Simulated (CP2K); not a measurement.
# C2H4BCl (SMILES C=CBCl): PBE-D3(0)/6-31G(d) (spherical functions, ngrids 4)

What is the vertical ionisation energy of C2H4BCl at PBE-D3(0)/6-31G* (spherical functions, ngrids 4)? 

The results are computed with CP2K 2026.2.

2 further runs of the same task are left out: 1 that didn't finish, 1 set aside as unsound or not needed.

### 1 Starting point

C2H4BCl: 8 atoms, total charge 0, spin state singlet. As SMILES, `C=CBCl`. The shape is that of a PBE0-D4/def2-TZVP optimisation. This is one conformer, not always the lowest.

Bond lengths: C1–C2 1.337 Å, C2–B3 1.531 Å, B3–Cl4 1.750 Å, C1–H5 1.086 Å, C1–H6 1.086 Å, C2–H7 1.088 Å, B3–H8 1.194 Å. Angles: C1–C2–B3 119.9°, C2–B3–Cl4 121.0°, C1–C2–H7 118.9°, B3–C2–H7 121.2°, C2–C1–H5 120.8°, C2–C1–H6 122.7°, C2–B3–H8 121.9°, Cl4–B3–H8 117.1°, H5–C1–H6 116.4°.

### 2 The charge distribution at PBE-D3(0)/6-31G(d) (spherical functions, ngrids 4)

Contents of molecule.inp:

```
&GLOBAL
    PROJECT_NAME molecule
    RUN_TYPE ENERGY_FORCE
    PRINT_LEVEL MEDIUM
&END

&FORCE_EVAL
    METHOD QS
    &DFT
        BASIS_SET_FILE_NAME ./6_31gs.basis
        POTENTIAL_FILE_NAME POTENTIAL
        &QS
            METHOD GAPW
            EPS_DEFAULT 1.0E-10
        &END
        &MGRID
            CUTOFF 220
            REL_CUTOFF 50
            NGRIDS 4
        &END
        &POISSON
            PERIODIC NONE
            POISSON_SOLVER MULTIPOLE
        &END
        &SCF
            SCF_GUESS ATOMIC
            EPS_SCF 1.0E-07
            MAX_SCF 40
            &OT
                MINIMIZER DIIS
                PRECONDITIONER FULL_ALL
            &END
            &OUTER_SCF
                EPS_SCF 1.0E-07
                MAX_SCF 5
            &END
        &END
        &XC
            &XC_FUNCTIONAL PBE
            &END
            &VDW_POTENTIAL
                POTENTIAL_TYPE PAIR_POTENTIAL
                &PAIR_POTENTIAL
                    TYPE DFTD3
                    PARAMETER_FILE_NAME dftd3.dat
                    REFERENCE_FUNCTIONAL PBE
                    R_CUTOFF 15
                &END
            &END
        &END
        &PRINT
            &MOMENTS
                PERIODIC F
                REFERENCE COM
                MAX_MOMENT 2
            &END
            &MO_CUBES
                NLUMO 5
                NHOMO -1
                WRITE_CUBE F
            &END
            &LOWDIN ON
            &END
            &HIRSHFELD OFF
            &END
        &END
    &END
    &SUBSYS
        &CELL
            ABC 9.2 11.7 9.4
            PERIODIC NONE
        &END
        &COORD
            C      0.357400     1.219900    -0.260000
            C      0.353800     0.057700     0.401100
            B     -0.528600    -1.094400    -0.086400
            Cl    -0.555100    -2.627600     0.756600
            H     -0.259700     1.360400    -1.142800
            H      0.965100     2.067000     0.044900
            H      0.984000    -0.048700     1.281300
            H     -1.225000    -0.991500    -1.050400
        &END
        &TOPOLOGY
            &CENTER_COORDINATES
            &END
        &END
        &KIND C
            BASIS_SET 6-31Gs
            POTENTIAL ALL
        &END
        &KIND B
            BASIS_SET 6-31Gs
            POTENTIAL ALL
        &END
        &KIND Cl
            BASIS_SET 6-31Gs
            POTENTIAL ALL
        &END
        &KIND H
            BASIS_SET 6-31Gs
            POTENTIAL ALL
        &END
    &END
    &PRINT
        &FORCES ON
        &END
    &END
&END
```

Command:

```bash
$ OMP_NUM_THREADS=1 cp2k.psmp molecule.inp > molecule.out
```

Standard output:

```text
CP2K| version string:                                       CP2K version 2026.2
[...]
 GLOBAL| Method name                                                        CP2K
[...]
 GLOBAL| Run type                                                   ENERGY_FORCE
[...]
 DFT| Spin restricted Kohn-Sham (RKS) calculation                            RKS
 DFT| Multiplicity                                                             1
[...]
 DFT| Charge                                                                   0
[...]
 FUNCTIONAL| PBE:
[...]
 QS| Method:                                                                GAPW
[...]
 QS| Density cutoff [a.u.]:                                                110.0
[...]
 QS| Relative density cutoff [a.u.]:                                        25.0
[...]
                             - Atoms:                                          8
[...]
                             - Spherical basis functions:                     68
[...]
 Number of electrons:                                                         38
[...]
     1 OT DIIS     0.15E+00    0.5     0.55559996      -514.4458682320 -5.14E+02
[...]
     9 OT DIIS     0.15E+00    0.5     0.00000003      -563.3138118594 -2.05E-12
  *** SCF run converged in     9 steps ***
[...]
  Overlap energy of the core charge distribution:               0.00001526948149
  Self energy of the core charge distribution:               -278.96215327909619
  Core Hamiltonian energy:                                   -284.68857149884587
  Hartree energy:                                              79.87414487488653
  Exchange-correlation energy:                                 -9.93780217848393
  Dispersion energy:                                           -0.00196057811123
[...]
                     Mulliken Population Analysis
 #  Atom  Element  Kind  Atomic population                           Net charge
       1     C        1          6.327315                             -0.327315
       2     C        1          6.108488                             -0.108488
       3     B        2          4.965687                              0.034313
       4     Cl       3         17.111528                             -0.111528
       5     H        4          0.826748                              0.173252
       6     H        4          0.833675                              0.166325
       7     H        4          0.848880                              0.151120
       8     H        4          0.977678                              0.022322
 # Total charge                             38.000000                 -0.000000
[...]
  Dipole moment [Debye]
    X=  0.6544314E+00 Y=  0.1981613E+01 Z= -0.2890991E+00  Total=      2.1068102
  Quadrupole moment [Debye*Angstrom]
[...]
 HOMO - LUMO gap [eV] :    4.152674
[...]
 ENERGY| Total FORCE_EVAL ( QS ) energy [hartree]           -563.313811859701218
 FORCES| Atomic forces [hartree/bohr]
 FORCES|   Atom     x               y               z               |f|
 FORCES|      1  2.95447500E-04  9.98362949E-03 -5.62284145E-03   1.14619585E-02
 FORCES|      2 -2.05285484E-03 -1.30196215E-02  5.33190377E-03   1.42180855E-02
 FORCES|      3  4.60246765E-04  2.55315577E-03 -9.17273927E-04   2.75169455E-03
 FORCES|      4 -8.58760953E-04 -6.19592171E-03  3.60099924E-03   7.21762508E-03
 FORCES|      5 -4.20177033E-03  1.84936213E-03 -6.49074838E-03   7.95014646E-03
 FORCES|      6  4.23879066E-03  6.93859752E-03  1.51965646E-03   8.27168892E-03
 FORCES|      7  4.71386678E-03 -7.87681470E-04  6.55973515E-03   8.11610173E-03
 FORCES|      8 -3.17732492E-03  3.55514479E-04 -4.32689244E-03   5.37994260E-03
 FORCES| Sum    -5.82359344E-04  1.67703470E-03 -3.45461586E-04
 FORCES| Total atomic force                                       1.80857168E-03
[...]
```

Wall time 26 s (1 thread of Arm Neoverse V2, shared host); peak memory 0.48 GiB.

Atomic charges (e):

```
atom  Mulliken  Löwdin
  C1    -0.327  -0.178
  C2    -0.108  -0.170
  B3    +0.034  -0.201
 Cl4    -0.112  +0.078
  H5    +0.173  +0.144
  H6    +0.166  +0.139
  H7    +0.151  +0.144
  H8    +0.022  +0.045
```

### 3 The doublet cation

Contents of calc.inp:

```
&GLOBAL
 PROJECT_NAME calc
 RUN_TYPE ENERGY_FORCE
 PRINT_LEVEL MEDIUM
&END GLOBAL
&FORCE_EVAL
 METHOD QUICKSTEP
 &DFT
  BASIS_SET_FILE_NAME ./6_31gs.basis
  POTENTIAL_FILE_NAME POTENTIAL
  CHARGE 1
  MULTIPLICITY 2
  UKS T
  &QS
   METHOD GAPW
   EPS_DEFAULT 1.0E-10
  &END QS
  ! plane-wave cutoff in Ry
  &MGRID
   CUTOFF 220
   REL_CUTOFF 50
   NGRIDS 4
  &END MGRID
  &POISSON
   PERIODIC NONE
   POISSON_SOLVER MULTIPOLE
  &END POISSON
  ! self-consistent field
  &SCF
   SCF_GUESS ATOMIC
   EPS_SCF 1.0E-06
   MAX_SCF 40
   &OT
    MINIMIZER DIIS
    PRECONDITIONER FULL_ALL
   &END OT
   &OUTER_SCF
    EPS_SCF 1.0E-06
    MAX_SCF 2
   &END OUTER_SCF
  &END SCF
  &XC
   &XC_FUNCTIONAL PBE
   &END XC_FUNCTIONAL
   &VDW_POTENTIAL
    POTENTIAL_TYPE PAIR_POTENTIAL
    &PAIR_POTENTIAL
     TYPE DFTD3
     PARAMETER_FILE_NAME dftd3.dat
     REFERENCE_FUNCTIONAL PBE
     R_CUTOFF 15
    &END PAIR_POTENTIAL
   &END VDW_POTENTIAL
  &END XC
  ! extra output
  &PRINT
   &MOMENTS
    PERIODIC F
    REFERENCE COM
    MAX_MOMENT 2
   &END MOMENTS
   &MO_CUBES
    NLUMO 2
    NHOMO -1
    WRITE_CUBE F
   &END MO_CUBES
   &LOWDIN ON
   &END LOWDIN
   &HIRSHFELD OFF
   &END HIRSHFELD
  &END PRINT
 &END DFT
 ! structure
 &SUBSYS
  &CELL
   ABC 9.2 11.7 9.4
   PERIODIC NONE
  &END CELL
  &COORD
   C      0.357400     1.219900    -0.260000
   C      0.353800     0.057700     0.401100
   B     -0.528600    -1.094400    -0.086400
   Cl    -0.555100    -2.627600     0.756600
   H     -0.259700     1.360400    -1.142800
   H      0.965100     2.067000     0.044900
   H      0.984000    -0.048700     1.281300
   H     -1.225000    -0.991500    -1.050400
  &END COORD
  &TOPOLOGY
   &CENTER_COORDINATES
   &END CENTER_COORDINATES
  &END TOPOLOGY
  &KIND C
   BASIS_SET 6-31Gs
   POTENTIAL ALL
  &END KIND
  &KIND B
   BASIS_SET 6-31Gs
   POTENTIAL ALL
  &END KIND
  &KIND Cl
   BASIS_SET 6-31Gs
   POTENTIAL ALL
  &END KIND
  &KIND H
   BASIS_SET 6-31Gs
   POTENTIAL ALL
  &END KIND
 &END SUBSYS
 &PRINT
  &FORCES ON
  &END FORCES
 &END PRINT
&END FORCE_EVAL
```

Command:

```bash
$ OMP_NUM_THREADS=1 cp2k.psmp -i calc.inp > calc.out 2>&1
```

Standard output:

```text
CP2K| version string:                                       CP2K version 2026.2
[...]
 GLOBAL| Method name                                                        CP2K
[...]
 GLOBAL| Run type                                                   ENERGY_FORCE
[...]
 DFT| Spin unrestricted (spin-polarized) Kohn-Sham calculation               UKS
 DFT| Multiplicity                                                             2
[...]
 DFT| Charge                                                                   1
[...]
 FUNCTIONAL| PBE:
[...]
 QS| Method:                                                                GAPW
[...]
 QS| Density cutoff [a.u.]:                                                110.0
[...]
 QS| Relative density cutoff [a.u.]:                                        25.0
[...]
                             - Atoms:                                          8
[...]
                             - Spherical basis functions:                     68
[...]
 Number of electrons:                                                         19
[...]
     1 OT DIIS     0.15E+00    0.8     0.28580284      -511.9902307471 -5.12E+02
[...]
    35 OT DIIS     0.15E+00    0.8     0.00000069      -562.9404151267 -5.00E-10
  *** SCF run converged in    35 steps ***
[...]
  Overlap energy of the core charge distribution:               0.00001526948149
  Self energy of the core charge distribution:               -278.96215327909619
  Core Hamiltonian energy:                                   -284.98183499203753
  Hartree energy:                                              80.20809021135133
  Exchange-correlation energy:                                 -9.60045152332676
  Dispersion energy:                                           -0.00196057811123
[...]
                     Mulliken Population Analysis
 #  Atom  Element  Kind  Atomic population (alpha,beta) Net charge  Spin moment
       1     C        1         3.201023     3.038885    -0.239907     0.162138
       2     C        1         3.188659     2.913921    -0.102580     0.274738
       3     B        2         2.474417     2.457858     0.067724     0.016559
       4     Cl       3         8.567951     8.139705     0.292344     0.428246
       5     H        4         0.368791     0.368532     0.262677     0.000259
       6     H        4         0.364014     0.358580     0.277406     0.005434
       7     H        4         0.372327     0.362500     0.265173     0.009827
       8     H        4         0.462819     0.360019     0.177163     0.102800
 # Total charge and spin       19.000000    18.000000     1.000000     1.000000
[...]
  Dipole moment [Debye]
    X=  0.8055136E+00 Y=  0.3647907E+01 Z= -0.1040964E+01  Total=      3.8781034
  Quadrupole moment [Debye*Angstrom]
[...]
 HOMO - LUMO gap [eV] :    0.066145
[...]
 ENERGY| Total FORCE_EVAL ( QS ) energy [hartree]           -562.940415127040524
 FORCES| Atomic forces [hartree/bohr]
 FORCES|   Atom     x               y               z               |f|
 FORCES|      1 -6.83376092E-03  3.06519163E-02 -2.00034143E-02   3.72340817E-02
 FORCES|      2  1.13748013E-02 -1.75923536E-02  1.75257068E-02   2.73135024E-02
 FORCES|      3  7.67552152E-03 -3.17036609E-02  5.28864154E-03   3.30455061E-02
 FORCES|      4 -3.50062254E-03  9.30016518E-03 -6.01825664E-03   1.16175231E-02
 FORCES|      5 -8.03924467E-03  6.21436047E-03 -3.80531901E-03   1.08502619E-02
 FORCES|      6  1.19766659E-02  4.15660664E-03 -1.44293760E-03   1.27593093E-02
 FORCES|      7 -3.55619881E-03 -1.43318746E-03  1.33900431E-02   1.39281668E-02
 FORCES|      8 -9.66971055E-03  2.07420828E-03 -5.28501079E-03   1.12132503E-02
 FORCES| Sum    -5.72548704E-04  1.66805488E-03 -3.50546850E-04
 FORCES| Total atomic force                                       1.79808292E-03
[...]
```

Run time: 65 s. Hardware: 1 thread of Arm Neoverse V2, shared host; peak memory 0.57 GiB.

Atomic charges (e):

```
atom  Mulliken  Löwdin
  C1    -0.240  -0.025
  C2    -0.103  -0.061
  B3    +0.068  -0.128
 Cl4    +0.292  +0.466
  H5    +0.263  +0.192
  H6    +0.277  +0.202
  H7    +0.265  +0.203
  H8    +0.177  +0.151
```

### 4 Outcome

At PBE-D3(0)/6-31G* (spherical functions, ngrids 4):

| quantity | value |
| --- | --- |
| singlet C2H4BCl: total energy | -563.31381 Eh |
| singlet C2H4BCl: dipole moment | 2.11 D |
| singlet C2H4BCl: HOMO energy | -6.88 eV |
| singlet C2H4BCl: LUMO energy | -2.73 eV |
| singlet C2H4BCl: HOMO–LUMO gap | 4.15 eV |
| singlet C2H4BCl: dispersion energy | -5.15 kJ/mol |
| singlet C2H4BCl: largest force on an atom | 0.731 eV/Å |
| doublet cation: total energy | -562.94042 Eh |
| doublet cation: HOMO energy (highest over α and β) | -13.40 eV |
| doublet cation: LUMO energy (lowest over α and β) | -13.34 eV |
| doublet cation: dispersion energy | -5.15 kJ/mol |
| doublet cation: ⟨S²⟩ | 0.752 |
| doublet cation: largest force on an atom | 1.915 eV/Å |
| vertical ionisation energy (to the doublet cation) | 10.161 eV |

**Reading.** The vertical ionisation energy comes to 10.16 eV (980 kJ/mol). The largest force (singlet C2H4BCl) is 0.73 eV/Å: the shape isn't a stationary point for this species at this level. The negative HOMO energy of the first species, 6.88 eV, lies 3.28 eV below that difference.
